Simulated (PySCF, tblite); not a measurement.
# C6H9NS: geometry, infrared bands and NMR shifts

Wanted: the infrared bands and NMR shifts of C6H9NS (`CC#CC(=S)N(C)C`), by calculation.

The runs use tblite 0.8.0 and PySCF 2.14.0, with density-fitted response routines of our own; the level of theory stands in each step. All values are computed, except where a source is named. Atoms are numbered from 0 throughout.

**1. The molecule as given**

17 atoms, charge 0, multiplicity 1; geometry from: force field or distance geometry start.

Bonds of the start (Å): C0–C1 1.47, C1–C2 1.20, C2–C3 1.45, C3–S4 1.69, C3–N5 1.39, N5–C6 1.46, N5–C7 1.45, C0–H8 1.09, C0–H9 1.08, C0–H10 1.09, C6–H11 1.09, C6–H12 1.10, C6–H13 1.09, C7–H14 1.10, C7–H15 1.10, C7–H16 1.10.

**2. Relaxing the molecule with GFN2-xTB**

Job settings and geometry (Å):

```
{"job": {"kind": "relax", "xc": "GFN2-xTB", "basis": "xTB"}, "charge": 0, "multiplicity": 1}
C      3.503200     0.825700     0.289600
C      2.177300     0.214000     0.459600
C      1.115800    -0.310700     0.625700
C     -0.187200    -0.927900     0.802900
S     -0.115400    -2.295800     1.795200
N     -1.322200    -0.390600     0.199000
C     -1.253900     0.808900    -0.636400
C     -2.648600    -0.956100     0.345500
H      3.428400     1.709900    -0.348400
H      4.190900     0.127300    -0.170200
H      3.910000     1.136800     1.251100
H     -1.623200     0.549100    -1.631100
H     -1.908900     1.571700    -0.184900
H     -0.245300     1.217100    -0.728300
H     -3.030000    -1.214000    -0.652200
H     -2.687800    -1.851800     0.979300
H     -3.310000    -0.201400     0.786600
```

Launch:

```console
OMP_NUM_THREADS=1 python probes_run.py task.json out
```

This one command runs all jobs of the session in turn.

**Question.** This job is followed by: GFN2-xTB harmonic vibrations, gas phase; GIAO PBE0/pcSseg-1 NMR shielding, non-relativistic, gas phase. What will the session give for the following? strongest single infrared mode (GFN2-xTB); zero-point energy (GFN2-xTB); 13C shifts against TMS (PBE0/pcSseg-1); 1H shifts against TMS (PBE0/pcSseg-1, means over atoms taken as alike); 33S shifts against CS2 (PBE0/pcSseg-1); 15N shifts against NH3 (PBE0/pcSseg-1).

The runs gave:

```
                                                              quantity                                    value
                             strongest single infrared mode (GFN2-xTB)                    1137 cm⁻¹, 164 km/mol
                                          zero-point energy (GFN2-xTB)                            83.7 kcal/mol
                                13C shifts against TMS (PBE0/pcSseg-1)  186.3, 113.6, 81.0, 42.3, 37.8, 6.3 ppm
1H shifts against TMS (PBE0/pcSseg-1, means over atoms taken as alike)                     3.70, 3.43, 2.34 ppm
                                33S shifts against CS2 (PBE0/pcSseg-1)                                  402 ppm
                                15N shifts against NH3 (PBE0/pcSseg-1)                                161.5 ppm
```

The optimisation took 45 steps and gained 0.268 eV; among the close pairs (by a distance rule), C3–N5 changed most, from 1.393 to 1.343 Å. The lowest mode is imaginary (40i cm⁻¹), so the xTB geometry is not a minimum. The strongest single mode, at 1137 cm⁻¹, has its largest shares on C3, H13 and H15 (the list is cut at 3 atoms). Unscaled tight-binding wavenumbers are off by several per cent, some by more. Its intensities can rank the bands wrongly. C3 (thiocarbonyl carbon) lies farthest downfield among carbon, at 186.3 ppm; the small n→π* gap of C=S deshields it strongly. At PBE0/pcSseg-1: The widest tensor belongs to S4: span 1010 ppm, with a paramagnetic part of -955 ppm.

Wall-clock with 17 atoms in the input: PBE0/pcSseg-1 NMR shielding in PySCF, 49 s, on one thread of Arm Neoverse N1. Time covers all that its run computed. The hosts were shared with other jobs, which can slow a run.
